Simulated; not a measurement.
# BaHfS3: from a guess to a relaxed structure, part 2 of 4

The task: take a trial cell of BaHfS3 to zero force and stress.

DFT PBE, scalar-relativistic, plane waves, PAW. Earlier steps stand in the parts before.

## (3) A loose first relaxation

Changes to input.yaml since step 2:

```diff
@@ -29 +29,6 @@
   eigenvalues: true
+relax:
+  adjacent_minimum: "off"
+  f_tol: 0.04
+  max_steps: 70
+  cell: { stress_tol: 0.4 }
```

Started as:

```console
$ dft run input.yaml --threads 1 --pin off --max-ram 2560MiB --backend cpu --events-out ev --progress --plain --runs-dir out
```

The program printed:

```text
Warning: RAYON_NUM_THREADS=1 ignored (pool sized by the plan → 1); use --threads N
Engine: dft, aarch64-unknown-linux-gnu
Pseudopotentials: kind: paw
Pseudopotential: Ba, paw, valence charge 10, recommended cutoff 420 eV (normal), Ba.paw
Pseudopotential: Hf, paw, valence charge 26, recommended cutoff 420 eV (normal), Hf.paw
Pseudopotential: S, paw, valence charge 6, recommended cutoff 420 eV (normal), S.paw
Functional definition: PBE
  parameter kappa = 0.804
  parameter beta = 0.06672455060314922
  exchange = pbe_x(kappa = kappa, mu = beta*pi^2/3)
  correlation = pbe_c(beta = beta)
Crystal: 10 atoms, lattice volume = 268.444 Å³
Basis set: ecut = 420 eV, 5225 PW (Γ), exchange–correlation on 100×100×72 points (8 copies of the dense FFT grid, shifted against one another)
Bands: 65, of which v1, the nominal top of the filled ones, is band 54 counted from 1 (53 counted from 0)
Symmetry: 16 space group operations
Space group: P4/mbm (ITA 127), of the structure as read, at distance tolerance 6.5e-5 Å
k-points: 18 of 64
Non-local potential: Ba, projectors of the file, l = 0: 3, l = 1: 2, l = 2: 2, l = 3: 2
Non-local potential: Hf, projectors of the file, l = 0: 3, l = 1: 2, l = 2: 2, l = 3: 3
Non-local potential: S, projectors of the file, l = 0: 2, l = 1: 2, l = 2: 2
PAW form: soft (Blöchl's): semilocal exchange-correlation on the pseudo side does not see the compensation charge
PAW one-centre angular grid: Ba, 194 points (default); XC on 64 Gauss nodes
PAW one-centre angular grid: Hf, 590 points (default); XC on 64 Gauss nodes
PAW one-centre angular grid: S, 110 points (default); XC on 64 Gauss nodes
Initial density: superposition of atomic densities (neutral atoms: chi_scale 0, normalization atom), corrected by the library's trained network
Initial wavefunctions: pseudopotential atomic-orbital guess
Functional: x = pbe(κ = 0.804, μ = 0.2195149727645171), c = pbe(β = 0.06672455060314922)
SCF iter   1: F=—  HF=-48772.270315 eV  |F-HF|=—  |Δ(HF+E_count)|=         —  Δρ=1.35e-3  dr2=4.27e-3  ethr=1.77e-3  ⟨swp⟩=10.2  Hψ=5082  notcnv=0
preconditioner: auto → Resta (q_TF=auto, 2.344 Å⁻¹)  ε∞=4.5  [insulator: Δε(μ)=0.851 eV  Ē_g=11.406 eV  σ=0.100 eV  W_gap=1.00  n_scr=62 (ndim 8)  ℏωp=21.3 eV  f_vac=0.010  D(μ)=0.00/eV (n_scr^D=0)  ε∞_Penn≈4.5]
SCF iter   2: F=—  HF=-48772.273732 eV  |F-HF|=—  |Δ(HF+E_count)|=   3.42e-3  Δρ=6.37e-4  dr2=7.67e-4  ethr=3.95e-6  ⟨swp⟩=2.3  Hψ=2335  notcnv=0
SCF iter   3: F=—  HF=-48772.274140 eV  |F-HF|=—  |Δ(HF+E_count)|=   4.09e-4  Δρ=1.63e-4  dr2=7.25e-5  ethr=7.10e-7  ⟨swp⟩=2.0  Hψ=1873  notcnv=0
SCF iter   4: F=—  HF=-48772.274631 eV  |F-HF|=—  |Δ(HF+E_count)|=   4.90e-4  Δρ=8.66e-5  dr2=2.35e-5  ethr=6.72e-8  ⟨swp⟩=2.1  Hψ=2035  notcnv=0
SCF iter   5: F=—  HF=-48772.274640 eV  |F-HF|=—  |Δ(HF+E_count)|=   9.07e-6  Δρ=3.04e-5  dr2=5.35e-6  ethr=2.18e-8  ⟨swp⟩=2.0  Hψ=1887  notcnv=0
SCF iter   6: F=—  HF=-48772.274638 eV  |F-HF|=—  |Δ(HF+E_count)|=   1.63e-6  Δρ=1.18e-5  dr2=5.84e-7  ethr=4.95e-9  ⟨swp⟩=2.0  Hψ=1937  notcnv=0
SCF iter   7: F=-48772.274638 eV  HF=-48772.274638 eV  |F-HF|=1.17e-8  |Δ(HF+E_count)|=   2.50e-7  Δρ=2.39e-6  dr2=3.20e-8  ethr=9.26e-11  ⟨swp⟩=11.3  Hψ=5795  notcnv=0
SCF 1 converged in 7 iterations: F = -48772.274638 eV  dr2 = 3.20e-8
relax step   1: F+E_penalty+E_count = -48772.27463846 eV  Δ(F+E_penalty+E_count) = +0.000e0 eV  max|allowed force component| = 6.087e-2 eV/Å  Δτ_max = 0.0000 Å  P = -4.437 GPa  Ω = 268.444 Å³  (7 SCF iters, dr2 threshold 1.00e-7 eV, accepted)
Crystal: 10 atoms, lattice volume = 241.257 Å³
Basis set: ecut = 420 eV, 4741 PW (Γ), exchange–correlation on 100×100×72 points (8 copies of the dense FFT grid, shifted against one another)
Initial density: handed on by an earlier stage of this run
Initial wavefunctions: those handed on with the density
iter 1 solved again at ethr=1.21e-4 eV; its pass at ethr=3.10e-3 eV (dr2=1.31e-1 eV) is discarded
SCF iter   1: F=—  HF=-48772.530238 eV  |F-HF|=—  |Δ(HF+E_count)|=         —  Δρ=5.55e-3  dr2=1.31e-1  ethr=1.21e-4  ⟨swp⟩=1.4  Hψ=5568  notcnv=0
preconditioner: auto → Resta (q_TF=auto, 2.386 Å⁻¹)  ε∞=4.8  [insulator: Δε(μ)=0.588 eV  Ē_g=11.573 eV  σ=0.100 eV  W_gap=1.00  n_scr=62 (ndim 8)  ℏωp=22.4 eV  f_vac=0.001  D(μ)=0.00/eV (n_scr^D=0)  ε∞_Penn≈4.8]
SCF iter   2: F=—  HF=-48772.500898 eV  |F-HF|=—  |Δ(HF+E_count)|=   2.93e-2  Δρ=2.73e-3  dr2=2.35e-2  ethr=1.21e-4  ⟨swp⟩=2.2  Hψ=1494  notcnv=0
SCF iter   3: F=—  HF=-48772.496555 eV  |F-HF|=—  |Δ(HF+E_count)|=   4.34e-3  Δρ=1.05e-3  dr2=3.93e-3  ethr=2.18e-5  ⟨swp⟩=2.2  Hψ=2091  notcnv=0
SCF iter   4: F=—  HF=-48772.495505 eV  |F-HF|=—  |Δ(HF+E_count)|=   1.05e-3  Δρ=5.24e-4  dr2=8.87e-4  ethr=3.64e-6  ⟨swp⟩=2.0  Hψ=2083  notcnv=0
SCF iter   5: F=—  HF=-48772.495719 eV  |F-HF|=—  |Δ(HF+E_count)|=   2.14e-4  Δρ=1.77e-4  dr2=9.95e-5  ethr=8.21e-7  ⟨swp⟩=2.0  Hψ=1879  notcnv=0
SCF iter   6: F=—  HF=-48772.495787 eV  |F-HF|=—  |Δ(HF+E_count)|=   6.83e-5  Δρ=3.14e-5  dr2=3.01e-6  ethr=9.21e-8  ⟨swp⟩=2.0  Hψ=2092  notcnv=0
SCF iter   7: F=-48772.495792 eV  HF=-48772.495792 eV  |F-HF|=2.37e-7  |Δ(HF+E_count)|=   4.51e-6  Δρ=7.90e-6  dr2=2.76e-7  ethr=9.26e-10  ⟨swp⟩=9.4  Hψ=5621  notcnv=0
the search or the solves at the SCF's close seem to have found levels that the self-consistency loop had missed (the run counts 1). By its estimate they hold under 1e-12 electrons; where the run keeps them, the occupations were computed again with them
SCF 2 converged in 7 iterations: F = -48772.495792 eV  dr2 = 2.76e-7
relax step   2: F+E_penalty+E_count = -48772.49579182 eV  Δ(F+E_penalty+E_count) = -2.212e-1 eV  max|allowed force component| = 1.106e-1 eV/Å  Δτ_max = 0.0672 Å  P = +3.005 GPa  Ω = 241.257 Å³  energy of the carried Pulay correction = +2.030e-3 eV  (7 SCF iters, dr2 threshold 1.00e-6 eV, accepted)
Crystal: 10 atoms, lattice volume = 250.391 Å³
Basis set: ecut = 420 eV, 4941 PW (Γ), exchange–correlation on 100×100×72 points (8 copies of the dense FFT grid, shifted against one another)
iter 1 solved again at ethr=2.27e-5 eV; its pass at ethr=3.10e-3 eV (dr2=2.45e-2 eV) is discarded
SCF iter   1: F=—  HF=-48772.598171 eV  |F-HF|=—  |Δ(HF+E_count)|=         —  Δρ=2.09e-3  dr2=2.45e-2  ethr=2.27e-5  ⟨swp⟩=1.6  Hψ=5388  notcnv=0
preconditioner: auto → Resta (q_TF=auto, 2.372 Å⁻¹)  ε∞=4.7  [insulator: Δε(μ)=0.878 eV  Ē_g=11.499 eV  σ=0.100 eV  W_gap=1.00  n_scr=62 (ndim 8)  ℏωp=22.0 eV  f_vac=0.009  D(μ)=0.00/eV (n_scr^D=0)  ε∞_Penn≈4.7]
SCF iter   2: F=—  HF=-48772.592624 eV  |F-HF|=—  |Δ(HF+E_count)|=   5.55e-3  Δρ=9.59e-4  dr2=3.61e-3  ethr=2.27e-5  ⟨swp⟩=2.1  Hψ=1401  notcnv=0
SCF iter   3: F=—  HF=-48772.591882 eV  |F-HF|=—  |Δ(HF+E_count)|=   7.42e-4  Δρ=3.42e-4  dr2=4.42e-4  ethr=3.34e-6  ⟨swp⟩=2.0  Hψ=2102  notcnv=0
SCF iter   4: F=—  HF=-48772.591664 eV  |F-HF|=—  |Δ(HF+E_count)|=   2.18e-4  Δρ=1.74e-4  dr2=9.16e-5  ethr=4.09e-7  ⟨swp⟩=2.0  Hψ=2086  notcnv=0
SCF iter   5: F=—  HF=-48772.591697 eV  |F-HF|=—  |Δ(HF+E_count)|=   3.25e-5  Δρ=6.05e-5  dr2=1.21e-5  ethr=8.48e-8  ⟨swp⟩=2.0  Hψ=2009  notcnv=0
SCF iter   6: F=-48772.591709 eV  HF=-48772.591709 eV  |F-HF|=3.98e-7  |Δ(HF+E_count)|=   1.19e-5  Δρ=1.02e-5  dr2=3.61e-7  ethr=9.26e-10  ⟨swp⟩=7.4  Hψ=6324  notcnv=0
SCF 3 converged in 6 iterations: F = -48772.591709 eV  dr2 = 3.61e-7
relax step   3: F+E_penalty+E_count = -48772.59170929 eV  Δ(F+E_penalty+E_count) = -9.592e-2 eV  max|allowed force component| = 7.344e-2 eV/Å  Δτ_max = 0.0306 Å  P = -0.093 GPa  Ω = 250.391 Å³  energy of the carried Pulay correction = +1.324e-3 eV  (6 SCF iters, dr2 threshold 1.00e-6 eV, accepted)
Crystal: 10 atoms, lattice volume = 250.157 Å³
Basis set: ecut = 420 eV, 4925 PW (Γ), exchange–correlation on 100×100×72 points (8 copies of the dense FFT grid, shifted against one another)
iter 1 solved again at ethr=5.48e-6 eV; its pass at ethr=3.10e-3 eV (dr2=5.92e-3 eV) is discarded
SCF iter   1: F=—  HF=-48772.614449 eV  |F-HF|=—  |Δ(HF+E_count)|=         —  Δρ=1.36e-3  dr2=5.98e-3  ethr=5.48e-6  ⟨swp⟩=2.9  Hψ=5517  notcnv=0
preconditioner: auto → Resta (q_TF=auto, 2.372 Å⁻¹)  ε∞=4.7  [insulator: Δε(μ)=0.853 eV  Ē_g=11.494 eV  σ=0.100 eV  W_gap=1.00  n_scr=62 (ndim 8)  ℏωp=22.0 eV  f_vac=0.007  D(μ)=0.00/eV (n_scr^D=0)  ε∞_Penn≈4.7]
SCF iter   2: F=—  HF=-48772.614065 eV  |F-HF|=—  |Δ(HF+E_count)|=   3.84e-4  Δρ=8.23e-4  dr2=2.06e-3  ethr=5.48e-6  ⟨swp⟩=1.4  Hψ=1257  notcnv=0
SCF iter   3: F=—  HF=-48772.614115 eV  |F-HF|=—  |Δ(HF+E_count)|=   4.92e-5  Δρ=1.96e-4  dr2=1.58e-4  ethr=1.91e-6  ⟨swp⟩=2.0  Hψ=2031  notcnv=0
SCF iter   4: F=—  HF=-48772.614186 eV  |F-HF|=—  |Δ(HF+E_count)|=   7.17e-5  Δρ=8.06e-5  dr2=2.12e-5  ethr=1.46e-7  ⟨swp⟩=2.0  Hψ=2108  notcnv=0
SCF iter   5: F=—  HF=-48772.614191 eV  |F-HF|=—  |Δ(HF+E_count)|=   4.85e-6  Δρ=3.30e-5  dr2=3.08e-6  ethr=1.96e-8  ⟨swp⟩=2.0  Hψ=2125  notcnv=0
SCF iter   6: F=-48772.614194 eV  HF=-48772.614194 eV  |F-HF|=1.09e-7  |Δ(HF+E_count)|=   2.30e-6  Δρ=7.55e-6  dr2=1.78e-7  ethr=3.12e-10  ⟨swp⟩=6.5  Hψ=6112  notcnv=0
the search or the solves at the SCF's close seem to have found levels that the self-consistency loop had missed (the run counts 1). By its estimate they hold under 1e-12 electrons; where the run keeps them, the occupations were computed again with them
SCF 4 converged in 6 iterations: F = -48772.614194 eV  dr2 = 1.78e-7
relax step   4: F+E_penalty+E_count = -48772.61419369 eV  Δ(F+E_penalty+E_count) = -2.248e-2 eV  max|allowed force component| = 4.252e-2 eV/Å  Δτ_max = 0.0595 Å  P = -0.182 GPa  Ω = 250.157 Å³  energy of the carried Pulay correction = +1.342e-3 eV  (6 SCF iters, dr2 threshold 3.37e-7 eV, accepted)
Crystal: 10 atoms, lattice volume = 248.904 Å³
Basis set: ecut = 420 eV, 4893 PW (Γ), exchange–correlation on 100×100×72 points (8 copies of the dense FFT grid, shifted against one another)
iter 1 solved again at ethr=6.45e-6 eV; its pass at ethr=3.10e-3 eV (dr2=6.96e-3 eV) is discarded
SCF iter   1: F=—  HF=-48772.626105 eV  |F-HF|=—  |Δ(HF+E_count)|=         —  Δρ=1.62e-3  dr2=6.82e-3  ethr=6.45e-6  ⟨swp⟩=2.1  Hψ=6252  notcnv=0
preconditioner: auto → Resta (q_TF=auto, 2.374 Å⁻¹)  ε∞=4.7  [insulator: Δε(μ)=0.889 eV  Ē_g=11.489 eV  σ=0.100 eV  W_gap=1.00  n_scr=62 (ndim 8)  ℏωp=22.1 eV  f_vac=0.007  D(μ)=0.00/eV (n_scr^D=0)  ε∞_Penn≈4.7]
SCF iter   2: F=—  HF=-48772.625564 eV  |F-HF|=—  |Δ(HF+E_count)|=   5.41e-4  Δρ=9.72e-4  dr2=2.66e-3  ethr=6.31e-6  ⟨swp⟩=1.0  Hψ=1170  notcnv=0
SCF iter   3: F=—  HF=-48772.625501 eV  |F-HF|=—  |Δ(HF+E_count)|=   6.31e-5  Δρ=1.49e-4  dr2=5.23e-5  ethr=2.47e-6  ⟨swp⟩=2.0  Hψ=1632  notcnv=0
SCF iter   4: F=—  HF=-48772.626025 eV  |F-HF|=—  |Δ(HF+E_count)|=   5.24e-4  Δρ=7.84e-5  dr2=1.91e-5  ethr=4.84e-8  ⟨swp⟩=2.1  Hψ=2143  notcnv=0
SCF iter   5: F=—  HF=-48772.626020 eV  |F-HF|=—  |Δ(HF+E_count)|=   4.46e-6  Δρ=2.69e-5  dr2=1.92e-6  ethr=1.77e-8  ⟨swp⟩=2.4  Hψ=2129  notcnv=0
SCF iter   6: F=—  HF=-48772.626021 eV  |F-HF|=—  |Δ(HF+E_count)|=   4.89e-7  Δρ=7.47e-6  dr2=1.68e-7  ethr=1.78e-9  ⟨swp⟩=2.1  Hψ=2133  notcnv=0
SCF iter   7: F=-48772.626021 eV  HF=-48772.626021 eV  |F-HF|=3.64e-11  |Δ(HF+E_count)|=   1.58e-7  Δρ=2.94e-6  dr2=4.00e-8  ethr=1.05e-10  ⟨swp⟩=8.6  Hψ=5369  notcnv=0
SCF 5 converged in 7 iterations: F = -48772.626021 eV  dr2 = 4.00e-8
relax step   5: F+E_penalty+E_count = -48772.62602077 eV  Δ(F+E_penalty+E_count) = -1.183e-2 eV  max|allowed force component| = 1.087e-2 eV/Å  Δτ_max = 0.0634 Å  P = -0.013 GPa  Ω = 248.904 Å³  energy of the carried Pulay correction = +1.437e-3 eV  (7 SCF iters, dr2 threshold 1.13e-7 eV, accepted)
Basis set: ecut = 420 eV, 4893 PW (Γ), exchange–correlation on 96×96×72 points (8 copies of the dense FFT grid, shifted against one another)
Initial wavefunctions: pseudopotential atomic-orbital guess (no wavefunctions were taken with the density)
iter 1 solved again at ethr=2.48e-7 eV; its pass at ethr=3.10e-3 eV (dr2=2.68e-4 eV) is discarded
SCF iter   1: F=—  HF=-48772.624167 eV  |F-HF|=—  |Δ(HF+E_count)|=         —  Δρ=4.82e-5  dr2=6.93e-7  ethr=2.48e-7  ⟨swp⟩=3.1  Hψ=8235  notcnv=0
preconditioner: auto → Resta (q_TF=auto, 2.374 Å⁻¹)  ε∞=4.7  [insulator: Δε(μ)=0.880 eV  Ē_g=11.490 eV  σ=0.100 eV  W_gap=1.00  n_scr=62 (ndim 8)  ℏωp=22.1 eV  f_vac=0.007  D(μ)=0.00/eV (n_scr^D=0)  ε∞_Penn≈4.7]
SCF iter   2: F=—  HF=-48772.624626 eV  |F-HF|=—  |Δ(HF+E_count)|=   4.59e-4  Δρ=3.51e-5  dr2=1.55e-6  ethr=6.42e-10  ⟨swp⟩=3.2  Hψ=2687  notcnv=0
SCF iter   3: F=—  HF=-48772.624625 eV  |F-HF|=—  |Δ(HF+E_count)|=   7.84e-8  Δρ=1.80e-5  dr2=2.11e-7  ethr=6.42e-10  ⟨swp⟩=2.1  Hψ=2087  notcnv=0
SCF iter   4: F=—  HF=-48772.624626 eV  |F-HF|=—  |Δ(HF+E_count)|=   2.19e-7  Δρ=4.53e-6  dr2=1.53e-8  ethr=1.96e-10  ⟨swp⟩=2.0  Hψ=1994  notcnv=0
SCF iter   5: F=-48772.624626 eV  HF=-48772.624626 eV  |F-HF|=7.71e-10  |Δ(HF+E_count)|=   1.66e-8  Δρ=8.31e-7  dr2=9.52e-10  ethr=5.93e-12  ⟨swp⟩=7.4  Hψ=4981  notcnv=0
SCF 6 converged in 5 iterations: F = -48772.624626 eV  dr2 = 9.52e-10
relax step   6: F+E_penalty+E_count = -48772.62462570 eV  Δ(F+E_penalty+E_count) = +1.395e-3 eV  max|allowed force component| = 1.092e-2 eV/Å  Δτ_max = 0.0000 Å  P = -0.013 GPa  Ω = 248.904 Å³  stress off target by 1.31e-1 GPa  SCF on the basis re-selected at this cell (its energy is not comparable with the rows above)  (5 SCF iters)
basis re-selected at this cell: Δ(F+E_penalty+E_count) = +1.395e-3 eV, ΔP = -0.000 GPa vs the last step (what re-selecting the basis moved, of the pressure what is left beyond the Pulay correction that the steps carried, after the strain that the cell walked since its last selection, with what the two solves' SCF thresholds leave and, on support functions, any second-order correction that the steps lacked; it is no measure of the basis error at this ecutwfc). The dense FFT grid was sized anew with the basis: this SCF ran on 48×48×36 points, the steps before it on 50×50×36, so part of this shift can come from that change (see relax.cell in the input reference). This SCF's stress stands 1.31e-1 GPa from its target on what of the cell is left free (relax.cell.stress_tol is 4.00e-1 GPa) and its largest allowed force component is 1.09e-2 eV/Å (relax.f_tol is 4.00e-2 eV/Å): within both
SCF converged after 5 iterations
Free energy (F): -48772.624626 eV
Harris-Foulkes:  -48772.624626 eV  (|F-HF|=7.71e-10)
Internal energy: -48772.624626 eV  (E = F + TS)
E sigma→0 (E₀):  -48772.624626 eV
Fermi energy:    9.113237 eV
--- Per-component energies (eV) ---
  E_band       = -493.450765
  E_kinetic    = 1820.728739
  E_local      = -16915.277895  (includes V_loc(G=0)·N_el)
  E_nonlocal   = -2204.917825
  E_hartree    = 7693.499492
  E_xc         = -1521.651662
  E_vxc        = -1331.794316  (∫ρ·V_xc dr)
  E_paw        = -27906.140779  (= ΣΔE_a)
  E_vpaw       = 2750.812495  (= ΣTr[D̂ρ^β])
  E_aug_tail   = 0.000003  (compensation charges beyond the density's cutoff)
  E_ewald      = -9738.864699
  E_smearing   = -0.000000  (= −TS)
  E_closure    = 0.000000  (closes the sum)
  Σ components = -48772.624626   (vs F -48772.624626, Δ=0.00e0)
--- Forces (eV/Å), atoms counted from 1 ---
  atom   1  Ba    -0.00000000     0.00000000     0.00000000
  atom   2  Ba     0.00000000    -0.00000000     0.00000000
  atom   3  Hf     0.00000000     0.00000000     0.00000000
  atom   4  Hf     0.00000000    -0.00000000     0.00000000
  atom   5  S      0.01092084     0.01092084     0.00000000
  atom   6  S     -0.01092084     0.01092084     0.00000000
  atom   7  S      0.00000000     0.00000000     0.00000000
  atom   8  S     -0.01092084    -0.01092084     0.00000000
  atom   9  S      0.01092084    -0.01092084     0.00000000
  atom  10  S     -0.00000000     0.00000000     0.00000000
  max |Σ_I F_I| component: 1.73e-18 eV/Å
--- Stress (GPa, compression-positive) ---
        0.046022       0.000000       0.000000
        0.000000       0.046022       0.000000
        0.000000       0.000000      -0.131076
  P = ⅓ Tr σ = -0.0130 GPa (-0.130 kbar)
--- Band table (eV; the first three rows and the last of 18) ---
  k-point 0: bands = ["-53.5120", "-53.5119", "-22.1771", "-22.1765", "-22.1612", "-22.1612", "-22.1515", "-22.1515", "-18.1349", "-18.1260", "-3.8982", "-3.8035", "-3.8035", "-3.4682", "-3.4680", "-3.4676", "-3.4676", "-3.4647", "-3.4640", "-3.4637", "-3.4637", "-3.4557", "-3.4534", "-3.4495", "-3.4495", "-3.4421", "-3.4421", "-3.3514", "-3.3514", "-3.3323", "-3.2894", "-3.1502", "-2.7895", "-2.7707", "-2.1051", "-2.1051", "3.9747", "4.7522", "5.1339", "5.7021", "5.7690", "5.7690", "6.0368", "6.0368", "6.5686", "7.1249", "7.1249", "7.6680", "7.7460", "7.7460", "7.8046", "8.3802", "8.5007", "8.5007", "9.5533", "9.5533", "9.8400", "11.1884", "11.8294", "11.8955", "11.9054", "11.9054", "12.1699", "12.4838", "13.1752"]
  k-point 1: bands = ["-53.5120", "-53.5119", "-22.1809", "-22.1803", "-22.1611", "-22.1611", "-22.1514", "-22.1514", "-18.1328", "-18.1242", "-4.1662", "-3.6834", "-3.6834", "-3.5864", "-3.5138", "-3.5081", "-3.4653", "-3.4653", "-3.4640", "-3.4626", "-3.4626", "-3.4626", "-3.4550", "-3.4535", "-3.4494", "-3.4494", "-3.4419", "-3.4419", "-3.3438", "-3.3438", "-3.0446", "-2.8746", "-2.5057", "-2.5019", "-2.2994", "-2.2994", "3.7136", "5.0177", "5.0993", "5.1455", "5.6280", "5.6280", "5.6935", "5.8651", "5.8651", "7.0431", "7.0431", "7.1809", "7.2621", "7.9401", "7.9401", "8.0445", "8.3065", "8.3065", "9.9156", "10.7799", "10.7799", "11.4686", "12.2157", "12.3319", "12.3319", "12.6331", "13.1971", "13.2292", "13.2559"]
  k-point 2: bands = ["-53.5120", "-53.5119", "-22.1846", "-22.1840", "-22.1610", "-22.1610", "-22.1513", "-22.1513", "-18.1306", "-18.1224", "-4.3551", "-3.7661", "-3.5373", "-3.5357", "-3.5349", "-3.5349", "-3.4643", "-3.4641", "-3.4620", "-3.4620", "-3.4554", "-3.4535", "-3.4531", "-3.4531", "-3.4484", "-3.4484", "-3.4448", "-3.4448", "-3.3279", "-3.3279", "-2.6431", "-2.5935", "-2.5356", "-2.5356", "-2.4316", "-2.3229", "3.2774", "4.5517", "5.1571", "5.2346", "5.3240", "5.4726", "5.4726", "5.8975", "5.8975", "6.4396", "6.5642", "6.5642", "6.9148", "8.1868", "8.1868", "8.2641", "8.6732", "8.6732", "9.9999", "11.6465", "11.9620", "11.9620", "12.2551", "12.8588", "12.8588", "12.8689", "12.9276", "12.9607", "12.9607"]
  k-point 17: bands = ["-53.5119", "-53.5119", "-22.1843", "-22.1843", "-22.1614", "-22.1614", "-22.1510", "-22.1510", "-18.1264", "-18.1264", "-3.9332", "-3.9332", "-3.7911", "-3.7911", "-3.4682", "-3.4682", "-3.4660", "-3.4660", "-3.4619", "-3.4619", "-3.4575", "-3.4575", "-3.4518", "-3.4518", "-3.4470", "-3.4470", "-3.4454", "-3.4454", "-3.3013", "-3.3013", "-3.1617", "-3.1617", "-2.2152", "-2.2152", "-1.9925", "-1.9925", "3.8533", "3.8533", "4.8227", "4.8227", "5.1433", "5.1433", "6.2068", "6.2068", "6.4886", "6.4886", "6.6979", "6.6979", "7.1075", "7.1075", "7.2663", "7.2663", "8.4414", "8.4414", "11.3897", "11.3897", "11.9934", "11.9934", "12.3797", "12.3797", "13.3573", "13.3573", "13.7544", "13.7544", "13.8885"]
--- Relaxed structure (5 steps of the walk, 5 accepted, 1 SCFs on fresh bases) ---
  F+E_penalty+E_count = -48772.62462570 eV   max|allowed force component| = 1.092e-2 eV/Å   (the final SCF, on the basis selected at the relaxed cell)
  cell:  # Å, volume = 248.9041 Å³
    - [6.982836046247347, 2.161783270685428e-34, 0.0]
    - [4.323566541370856e-34, 6.982836046247347, 0.0]
    - [0.0, 0.0, 5.104677788133519]
  atoms:
    - { symbol: Ba, position: [-1.9165958968413932e-19, 0.5, 0.5] }
    - { symbol: Ba, position: [0.5, -2.874893845262053e-19, 0.5] }
    - { symbol: Hf, position: [0.5, 0.5, 0.0] }
    - { symbol: Hf, position: [-1.916595896841372e-19, -2.8748938452620903e-19, 0.0] }
    - { symbol: S, position: [0.800359119621143, 0.3003591196211431, 0.0] }
    - { symbol: S, position: [0.6996408803788569, 0.800359119621143, 0.0] }
    - { symbol: S, position: [0.5, 0.5, 0.5] }
    - { symbol: S, position: [0.19964088037885686, 0.6996408803788569, 0.0] }
    - { symbol: S, position: [0.3003591196211431, 0.19964088037885686, 0.0] }
    - { symbol: S, position: [-1.9165958968413874e-19, -2.87489384526208e-19, 0.5] }
```

Wall time 2.1 min (1 thread of Arm Neoverse V2, shared host); peak memory 0.64 GiB.

The steps of the relaxation:

```csv
step,E - E(step 1) (eV/cell),largest force component (eV/Å),pressure (GPa),volume (Å³)
1,0.0000,0.0609,-4.44,268.44
2,-0.2212,0.1106,3.01,241.26
3,-0.3171,0.0734,-0.09,250.39
4,-0.3396,0.0425,-0.18,250.16
5,-0.3514,0.0109,-0.01,248.90
6,-0.3500,0.0109,-0.01,248.90
```

Step 1 is the start. Step 6 repeats the geometry before it on a plane-wave basis chosen anew for that cell, so its energy need not be comparable with the rows above.

|  | before | after | change |
| --- | --- | --- | --- |
| a (Å) | 7.241 | 6.983 | -3.6 % |
| b (Å) | 7.241 | 6.983 | -3.6 % |
| c (Å) | 5.120 | 5.105 | -0.3 % |
| volume (Å³/atom) | 26.84 | 24.89 | -7.3 % |
| shortest distance (Å) | 2.560 | 2.518 | -1.6 % |
| space group (0.01 Å) | P4/mbm | P4/mbm | same |

The run keeps the 16 symmetry operations of the start, so it could not have lowered the symmetry.

(Part 2 of 4 ends here.)
